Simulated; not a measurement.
# LiPtBr2: the cost of one run

Method: DFT PBE, scalar-relativistic, plane waves, PAW.

### Step 1. The system as given

The structure is trigonal, space group R3m (No. 160). The conventional cell has a = 2.987 Å, b = 2.987 Å, c = 18.462 Å, α = 90.00°, β = 90.00°, γ = 120.00°. Around Li (site symmetry 3m) lie 6 Br at 2.32 Å. Around Pt (site symmetry 3m) lie 6 Br at 2.30 Å. Br (site symmetry 3m) has 3 Pt at 2.30 Å and 3 Li at 2.32 Å in its first shell of neighbours.

Coordinates:

```cif
data_structure
_symmetry_space_group_name_H-M 'P 1'
_symmetry_Int_Tables_number 1
_cell_length_a 6.3909
_cell_length_b 6.3909
_cell_length_c 6.3909
_cell_angle_alpha 27.026
_cell_angle_beta 27.026
_cell_angle_gamma 27.026
_cell_volume 47.54
loop_
_atom_site_label
_atom_site_type_symbol
_atom_site_fract_x
_atom_site_fract_y
_atom_site_fract_z
_atom_site_occupancy
Li1 Li 0.08440 0.08440 0.08440 1
Pt1 Pt 0.25106 0.25106 0.25106 1
Br1 Br 0.50212 0.50212 0.50212 1
Br2 Br 0.66667 0.66667 0.66667 1
```

Recipe of the guess: Li between sheets of the WSe2 type, stage 1 (R3m, No. 160). The dimensions are guesses.

### Step 2. The guess as it stands, on a coarse mesh

Contents of input.yaml:

```yaml
crystal:
  lattice:
    - [1.49333246, 0.8621759, 6.15388274]
    - [-1.49333246, 0.8621759, 6.15388274]
    - [0.0, -1.72435179, 6.15388274]
  atoms:
    - { symbol: Li, position: [0.08439504, 0.08439504, 0.08439504] }
    - { symbol: Pt, position: [0.25106171, 0.25106171, 0.25106171] }
    - { symbol: Br, position: [0.50212341, 0.50212341, 0.50212341] }
    - { symbol: Br, position: [0.66666667, 0.66666667, 0.66666667] }
basis:
  ecutwfc: 420
kpoints:
  mp_grid: { grid: [6, 6, 6] }
hamiltonian:
  xc: pbe
scf:
  occupations: { method: gaussian, width: 0.1 }
  lower_state_search: "off"
output:
  forces: true
  stress: true
  eigenvalues: true
```

Launch:

```
$ dft run input.yaml --threads 1 --pin off --max-ram 2560MiB --backend cpu --events-out ev --progress --plain --runs-dir out
```

Q: Estimate wall time and peak memory on 1 thread of Intel Xeon at 2.50GHz (Skylake/Cascade Lake), shared host.

About 8.1 s, with a peak of 0.36 GiB.
